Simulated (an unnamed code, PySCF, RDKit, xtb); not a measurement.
# CH2Cl2Sn2: a search for the lowest isomer, part 2 of 2

Task: start from the formula CH2Cl2Sn2, draw up candidate structures, narrow them down in stages, and characterise the one that lies lowest at 298.15 K.

xtb, the unnamed code and PySCF; isolated molecules.

## 10. c522a at MP2/def2-TZVPP

Contents of input.yaml:

```yaml
crystal:
  periodic: [false, false, false]
  atoms:
    - {symbol: C, position_ang: [-0.309639, -0.401051, -0.371468]}
    - {symbol: Cl, position_ang: [2.627134, 0.822486, 0.112181]}
    - {symbol: Cl, position_ang: [0.834024, -1.270900, 2.507937]}
    - {symbol: Sn, position_ang: [1.535837, -1.657671, -0.088248]}
    - {symbol: Sn, position_ang: [0.180648, 1.058034, 1.270417]}
    - {symbol: H, position_ang: [-1.245163, -0.965917, -0.175533]}
    - {symbol: H, position_ang: [-0.349924, 0.079236, -1.371654]}
basis:
  gaussian:
    orbitals: def2-TZVPP
correlation:
  method: mp2
  frozen_orbitals: {Cl: 5, C: 1, Sn: 4, H: 0}
```

The run is started by

```sh
$ dft run input.yaml --threads 2 --pin off --max-ram 4350MiB --events-out events.jsonl --progress --plain --runs-dir runs
```

Log:

```text
Warning: RAYON_NUM_THREADS=2 ignored (pool sized by the plan → 2); use --threads N
Functional definition: HF
  name "HF"
  exchange = exact_x
  correlation = 0
1792 factors; integrals over basis functions are off by at most 1.1e-3 eV
mean field evaluation 1: about -37680.6108 eV, gradient 3.7e1 eV
mean field evaluation 2: about -37680.8304 eV, gradient 3.7e1 eV
mean field evaluation 4: about -37684.8725 eV, gradient 3.8e0 eV
mean field evaluation 8: about -37684.9677 eV, gradient 4.3e-1 eV
mean field evaluation 16: about -37684.9694 eV, gradient 2.7e-6 eV
mean field -37684.96938954 eV, -1384.8970812759 hartree, gradient 2.7e-6 eV, S^2 0.000000; 0 other end points of the search recorded, 0 dependent functions left out
19 core orbitals not correlated: weight in the atoms' cores, before any rotation towards them, 1.000 or more for the frozen orbitals, at most 0.000 for the correlated occupied ones
reference -37684.96938954 eV, -1384.8970812759 hartree; 24, 24 occupied and 200, 200 virtual orbitals, 1792 factors
second order -31.90900266 eV of doubles, -0.00000000 eV of singles
Total energy: -37716.87839220 eV, -1386.0697154949 hartree
```

Run time: 9.6 s. Hardware: 2 threads of Intel Xeon Platinum 8488C (Sapphire Rapids), shared host; peak memory 0.79 GiB.

## 11. The ranking

Energies in kcal/mol from c522a; G adds the thermal terms to the CCSD(T)/def2-SVP + MP2/def2-TZVPP - MP2/def2-SVP energy. The columns left of the relaxed level are at the tight-binding geometries.

```csv
label,SMILES,spin,GFN2-xTB,HF/STO-3G,r2SCAN-D4/def2-SVP,BLYP-D3(BJ)/def2-SVP,HF/def2-SVP,MP2/def2-SVP,CCSD(T)/def2-SVP + MP2/def2-TZVPP - MP2/def2-SVP,G,share at equilibrium,T1
c522a,[CH2]1[Sn]2[Cl][Sn]1[Cl]2 ‡,singlet,0.0,0.0,0.0,0.0,0.0,0.0,0.0,0.0,100.0 %,0.012
```

‡ marks the bonded skeleton alone, with all bonds drawn single: no Lewis structure was assigned that passes a check against the bond lengths.

Lowest found: c522a, `[CH2]1[Sn]2[Cl][Sn]1[Cl]2` ‡, a singlet of point group C2v. Bond lengths: C1–Sn4 2.251 Å, Cl2–Sn4 2.717 Å, Cl3–Sn4 2.717 Å, C1–Sn5 2.251 Å, Cl2–Sn5 2.717 Å, Cl3–Sn5 2.717 Å, C1–H6 1.110 Å, C1–H7 1.110 Å. Some angles: C1–Sn4–Cl2 80.2°, C1–Sn4–Cl3 80.2°, Cl2–Sn4–Cl3 84.5°, Sn4–C1–Sn5 95.3°, Sn4–Cl2–Sn5 75.5°, Sn4–Cl3–Sn5 75.5°, C1–Sn5–Cl2 80.2°, C1–Sn5–Cl3 80.2°, Cl2–Sn5–Cl3 84.5°, Sn4–C1–H6 112.6°.

```xyz
7

C    -0.3096   -0.4011   -0.3715
Cl    2.6271    0.8225    0.1122
Cl    0.8340   -1.2709    2.5079
Sn    1.5358   -1.6577   -0.0882
Sn    0.1806    1.0580    1.2704
H    -1.2452   -0.9659   -0.1755
H    -0.3499    0.0792   -1.3717
```

‡ marks the bonded skeleton alone, with all bonds drawn single: no Lewis structure was assigned that passes a check against the bond lengths.

## 12. Density, orbitals and dipole (PBE0/def2-TZVPD)

input.yaml: that of step 10 with these lines changed.

```diff
@@ -12,5 +12,5 @@
   gaussian:
-    orbitals: def2-TZVPP
-correlation:
-  method: mp2
-  frozen_orbitals: {Cl: 5, C: 1, Sn: 4, H: 0}
+    orbitals: def2-TZVPD
+hamiltonian:
+  xc: pbe0
+output: {forces: true, orbitals: {seedname: orbitals}}
```

The run is started by

```sh
$ dft run input.yaml --threads 2 --pin off --max-ram 4350MiB --events-out events.jsonl --progress --plain --runs-dir runs
```

Log, shortened:

```text
Warning: RAYON_NUM_THREADS=2 ignored (pool sized by the plan → 2); use --threads N
Functional definition: PBE0
  name "PBE0"
[...]
1868 factors; their error is unknown
[...]
mean field -37773.49782607 eV, -1388.1504413115 hartree, gradient 2.5e-5 eV, S^2 0.000000; 0 other end points of the search recorded, 0 dependent functions left out
[...]
reference -37773.49787521 eV, -1388.1504431174 hartree; 43, 43 occupied and 216, 216 virtual orbitals, 1868 factors
Total energy: -37773.49787521 eV, -1388.1504431174 hartree
Atom 0 at    -0.309639    -0.401051    -0.371468 Å, force     0.227349     0.019722     0.187348 eV/Å
Atom 1 at     2.627134     0.822486     0.112181 Å, force    -0.453804    -0.297846     0.142695 eV/Å
Atom 2 at     0.834024    -1.270900     2.507937 Å, force     0.024581     0.260649    -0.496470 eV/Å
Atom 3 at     1.535837    -1.657671    -0.088248 Å, force    -0.607128     0.914277     0.344502 eV/Å
Atom 4 at     0.180648     1.058034     1.270417 Å, force     0.317873    -0.939365    -0.582871 eV/Å
Atom 5 at    -1.245163    -0.965917    -0.175533 Å, force     0.453287     0.263790    -0.075138 eV/Å
Atom 6 at    -0.349924     0.079236    -1.371654 Å, force     0.037842    -0.221227     0.479935 eV/Å
Dipole moment:    -0.418529    -0.036275    -0.344952 e Å
```

Wall time 16 s (2 threads of Intel Xeon Platinum 8488C (Sapphire Rapids), shared host); peak memory 1.1 GiB.

## 13. Frequencies after a tight-binding relaxation (GFN2-xTB)

Contents of start.xyz:

```xyz
7
c522a
C     -0.309639    -0.401051    -0.371468
Cl     2.627134     0.822486     0.112181
Cl     0.834024    -1.270900     2.507937
Sn     1.535837    -1.657671    -0.088248
Sn     0.180648     1.058034     1.270417
H     -1.245163    -0.965917    -0.175533
H     -0.349924     0.079236    -1.371654
```

The run is started by

```sh
$ xtb start.xyz --gfn 2 --ohess tight
```

Log, shortened:

```text
* xtb version 6.7.1
[...]
          :  # basis functions                  46          :
[...]
          :  # electrons                        28          :
[...]
          :  Hamiltonian                  GFN2-xTB          :
[...]
          :  net charge                          0          :
          :  unpaired electrons                  0          :
[...]
   *** convergence criteria satisfied after 14 iterations ***
[...]
   *** GEOMETRY OPTIMIZATION CONVERGED AFTER 8 ITERATIONS ***
[...]
   *** convergence criteria satisfied after 3 iterations ***
[...]
         ::                     SUMMARY                     ::
         :::::::::::::::::::::::::::::::::::::::::::::::::::::
         :: total energy             -16.609161730501 Eh    ::
         :: gradient norm              0.000027808761 Eh/a0 ::
         :: HOMO-LUMO gap              3.254408093578 eV    ::
         ::.................................................::
         :: SCC energy               -16.646125206956 Eh    ::
         :: -> isotropic ES            0.013513285011 Eh    ::
         :: -> anisotropic ES         -0.000367606379 Eh    ::
         :: -> anisotropic XC         -0.000553702999 Eh    ::
         :: -> dispersion             -0.008660098979 Eh    ::
         :: repulsion energy           0.036963476454 Eh    ::
         :: add. restraining           0.000000000000 Eh    ::
         :: total charge              -0.000000000000 e     ::
         :::::::::::::::::::::::::::::::::::::::::::::::::::::
[...]
        14        2.0000           -0.3618425              -9.8462 (HOMO)
        15                         -0.2422457              -6.5918 (LUMO)
[...]
     #   Z          covCN         q      C6AA      α(0)
     1   6 C        3.541    -0.246    26.799     7.587
     2  17 Cl       1.514    -0.260   107.447    15.859
     3  17 Cl       1.514    -0.260   107.447    15.859
     4  50 Sn       2.966     0.333   377.454    38.285
     5  50 Sn       2.966     0.333   377.455    38.285
     6   1 H        0.924     0.049     2.328     2.386
     7   1 H        0.924     0.049     2.328     2.386
[...]
          | TOTAL ENERGY              -16.609161730503 Eh   |
          | TOTAL ENTHALPY            -16.574170589085 Eh   |
          | TOTAL FREE ENERGY         -16.618361607936 Eh   |
          | GRADIENT NORM               0.000027389691 Eh/α |
[...]
```

## 14. Electronic excitations (TD-CAM-B3LYP/def2-SVPD)

An in-house driver calls PySCF's response routines at TD-CAM-B3LYP/def2-SVPD; it has no typed input.

Log:

```text
coarse grid: 38808 points
cycle   1  E = -1385.4511511341  dE = -4.390e+01  |g| = 3.399e+00  |ddm| = 1.411e+01
cycle   2  E = -1385.9122846698  dE = -4.611e-01  |g| = 3.205e+00  |ddm| = 1.345e+01
cycle   3  E = -1388.0698404081  dE = -2.158e+00  |g| = 2.835e-01  |ddm| = 4.686e+00
cycle   4  E = -1388.0651573019  dE =  4.683e-03  |g| = 3.169e-01  |ddm| = 6.829e-01
cycle   5  E = -1388.0950906709  dE = -2.993e-02  |g| = 2.830e-02  |ddm| = 3.499e-01
cycle   6  E = -1388.0953729765  dE = -2.823e-04  |g| = 1.189e-02  |ddm| = 7.354e-02
cycle   7  E = -1388.0954232609  dE = -5.028e-05  |g| = 1.813e-03  |ddm| = 2.494e-02
cycle   8  E = -1388.0954260510  dE = -2.790e-06  |g| = 6.822e-04  |ddm| = 9.360e-03
final grid: 73536 points
cycle   9  E = -1388.0954221280  dE = -2.355e-07  |g| = 5.474e-04  |ddm| = 2.673e-03
cycle  10  E = -1388.0954221625  dE = -3.450e-08  |g| = 5.048e-04  |ddm| = 1.434e-03
cycle  11  E = -1388.0954222354  dE = -7.291e-08  |g| = 3.461e-05  |ddm| = 6.881e-04
cycle  12  E = -1388.0954222371  dE = -1.733e-09  |g| = 1.810e-05  |ddm| = 1.448e-04
cycle  13  E = -1388.0954222374  dE = -2.642e-10  |g| = 6.455e-06  |ddm| = 6.461e-05
converged SCF energy = -1388.0954222374

Static polarisability (au): isotropic 124.454, principal 111.630 116.782 144.950

Singlet excitations
state   eV       nm        f      main configurations
  1   3.3443    370.7   0.00000   H->L 0.97
  2   3.4650    357.8   0.00158   H->L+1 0.96
  3   3.6598    338.8   0.02598   H->L+2 0.95
  4   3.9030    317.7   0.00947   H->L+3 0.95
  5   5.2009    238.4   0.01645   H-1->L+1 0.93
  6   5.2096    238.0   0.00540   H-1->L 0.93
  7   5.3739    230.7   0.00000   H-1->L+2 0.93
  8   5.5691    222.6   0.12552   H-1->L+3 0.80

Triplet excitations (Tamm-Dancoff, eV): 2.8694 2.9237 3.0502
```

The roots found:

```csv
excited state,energy (eV),strength
1,3.344,0.0000
2,3.465,0.0016
3,3.660,0.0260
4,3.903,0.0095
5,5.201,0.0164
6,5.210,0.0054
7,5.374,0.0000
8,5.569,0.1255
```

## 15. The cation at the same geometry (PBE0/def2-TZVPD)

input.yaml: that of step 12 with these lines changed.

```diff
@@ -11,6 +11,5 @@
 basis:
-  gaussian:
-    orbitals: def2-TZVPD
-hamiltonian:
-  xc: pbe0
-output: {forces: true, orbitals: {seedname: orbitals}}
+  gaussian: {orbitals: def2-TZVPD}
+total_charge: 1
+magnetization: {spin_polarized: true, initial_magnetization: 1}
+hamiltonian: {xc: {name: PBE0}}
```

The run is started by

```sh
$ dft run input.yaml --threads 2 --pin off --max-ram 4350MiB --events-out events.jsonl --progress --plain --runs-dir runs
```

Log:

```text
Warning: RAYON_NUM_THREADS=2 ignored (pool sized by the plan → 2); use --threads N
Functional definition: PBE0
  name "PBE0"
  parameter a = 0.25
  parameter kappa = 0.804
  parameter beta = 0.06672455060314922
  exchange = (1 - a)*pbe_x(kappa = kappa, mu = beta*pi^2/3) + a*exact_x
  correlation = pbe_c(beta = beta)
1868 factors; their error is unknown
mean field evaluation 1: about -37748.7203 eV, gradient 5.8e1 eV
mean field evaluation 2: about -37707.3342 eV, gradient 9.5e1 eV
mean field evaluation 4: about -37764.8644 eV, gradient 1.2e1 eV
mean field evaluation 8: about -37765.5035 eV, gradient 1.4e-1 eV
mean field evaluation 16: about -37765.7081 eV, gradient 2.6e-3 eV
mean field -37765.70812075 eV, -1387.8641749212 hartree, gradient 6.2e-5 eV, S^2 0.761773; 0 other end points of the search recorded, 0 dependent functions left out
reference -37765.70818012 eV, -1387.8641771030 hartree; 43, 42 occupied and 216, 217 virtual orbitals, 1868 factors
Total energy: -37765.70818012 eV, -1387.8641771030 hartree
```

It took 19 s on 2 threads of Intel Xeon Platinum 8488C (Sapphire Rapids), shared host; peak memory 1.3 GiB.

Difference from the parent: 7.79 eV.

## 16. The anion at the same geometry (PBE0/def2-TZVPD)

input.yaml: that of step 15 with these lines changed.

```diff
@@ -11,5 +11,11 @@
 basis:
-  gaussian: {orbitals: def2-TZVPD}
-total_charge: 1
-magnetization: {spin_polarized: true, initial_magnetization: 1}
-hamiltonian: {xc: {name: PBE0}}
+  gaussian:
+    orbitals: def2-TZVPD
+total_charge: -1
+magnetization:
+  spin_polarized: true
+  initial_magnetization: 1
+hamiltonian:
+  xc: {name: PBE0}
+scf:
+  lower_state_search: off
```

The run is started by

```sh
$ dft run input.yaml --threads 2 --pin off --max-ram 4350MiB --events-out events.jsonl --progress --plain --runs-dir runs
```

Log, shortened:

```text
Warning: RAYON_NUM_THREADS=2 ignored (pool sized by the plan → 2); use --threads N
Functional definition: PBE0
  name "PBE0"
[...]
1868 factors; their error is unknown
[...]
mean field -37773.93935097 eV, -1388.1666670525 hartree, gradient 5.7e-6 eV, S^2 0.755119; 0 other end points of the search recorded, 0 dependent functions left out
reference -37773.93938732 eV, -1388.1666683881 hartree; 44, 43 occupied and 215, 216 virtual orbitals, 1868 factors
Total energy: -37773.93938732 eV, -1388.1666683881 hartree
Checks for a lower state left out: stability, starts, cluster_reference, orbital_swaps, neighbouring_geometries, increment
```

Run time: 21 s. Hardware: 2 threads of Intel Xeon Platinum 8488C (Sapphire Rapids), shared host; peak memory 1.2 GiB.

Parent less the species with the added electron: 0.44 eV.

## 17. The triplet at the same geometry (PBE0/def2-TZVPD)

input.yaml: that of step 16 with these lines changed.

```diff
@@ -1 +1,3 @@
+basis:
+  gaussian: {orbitals: def2-TZVPD}
 crystal:
@@ -10,12 +12,4 @@
     - {symbol: H, position_ang: [-0.349924, 0.079236, -1.371654]}
-basis:
-  gaussian:
-    orbitals: def2-TZVPD
-total_charge: -1
-magnetization:
-  spin_polarized: true
-  initial_magnetization: 1
-hamiltonian:
-  xc: {name: PBE0}
-scf:
-  lower_state_search: off
+total_charge: 0
+magnetization: {spin_polarized: true, initial_magnetization: 2}
+hamiltonian: {xc: pbe0}
```

The run is started by

```sh
$ dft run input.yaml --threads 2 --pin off --max-ram 4350MiB --events-out events.jsonl --progress --plain --runs-dir runs
```

Log:

```text
Warning: RAYON_NUM_THREADS=2 ignored (pool sized by the plan → 2); use --threads N
Functional definition: PBE0
  name "PBE0"
  parameter a = 0.25
  parameter kappa = 0.804
  parameter beta = 0.06672455060314922
  exchange = (1 - a)*pbe_x(kappa = kappa, mu = beta*pi^2/3) + a*exact_x
  correlation = pbe_c(beta = beta)
1868 factors; their error is unknown
mean field evaluation 1: about -37760.8866 eV, gradient 4.3e1 eV
mean field evaluation 2: about -37739.2283 eV, gradient 7.1e1 eV
mean field evaluation 4: about -37770.1895 eV, gradient 7.5e0 eV
mean field evaluation 8: about -37770.4833 eV, gradient 1.3e-1 eV
mean field evaluation 16: about -37770.6871 eV, gradient 1.7e-3 eV
mean field evaluation 32: about -37770.7161 eV, gradient 1.6e-1 eV
mean field evaluation 64: about -37769.9754 eV, gradient 5.8e0 eV
mean field evaluation 96: about -37770.6177 eV, gradient 3.4e0 eV
```

Wall time 5 min (2 threads of Intel Xeon Platinum 8488C (Sapphire Rapids), shared host).

The run was cut off at its time limit.

## 18. Outcome

The summary covers parts 1 to 2.

| quantity | value |
| --- | --- |
| lowest structure found | [CH2]1[Sn]2[Cl][Sn]1[Cl]2 ‡, singlet, C2v |
| funnel | 99 starts, 86 minima at GFN2-xTB, 10 screening runs, 4 relaxed, 1 ranked |
| harmonic wavenumbers, lowest and highest (BLYP-D3(BJ)/def2-SVP) | 100 and 3046 cm⁻¹ |
| rotational constants, same geometry | 0.04739, 0.02178, 0.01885 cm⁻¹ |
| dipole moment (PBE0/def2-TZVPD) | 2.61 D |
| HOMO energy (PBE0/def2-TZVPD) | -6.16 eV |
| LUMO energy (PBE0/def2-TZVPD) | -1.83 eV |
| HOMO–LUMO gap (PBE0/def2-TZVPD) | 4.33 eV |
| lowest excitation (TD-CAM-B3LYP/def2-SVPD) | 3.34 eV (f = 0.000) |
| strongest of the states computed, same level | 5.57 eV (f = 0.126) |
| lowest triplet excitation, same level, Tamm-Dancoff | 2.87 eV |
| vertical ionisation energy | 7.79 eV |
| vertical electron affinity | 0.44 eV |

**Reading.** The search ends on `[CH2]1[Sn]2[Cl][Sn]1[Cl]2` ‡. Only this structure reached the final ranking, so no rival was compared at the last level. Spin-orbit coupling, which matters for elements this heavy, is left out. The search is not exhaustive (a finite list of starts, one conformer a finalist), so a lower isomer can't be ruled out. Patterns outside the rules of the enumeration were met only by chance.

‡ marks the bonded skeleton alone, with all bonds drawn single: no Lewis structure was assigned that passes a check against the bond lengths.
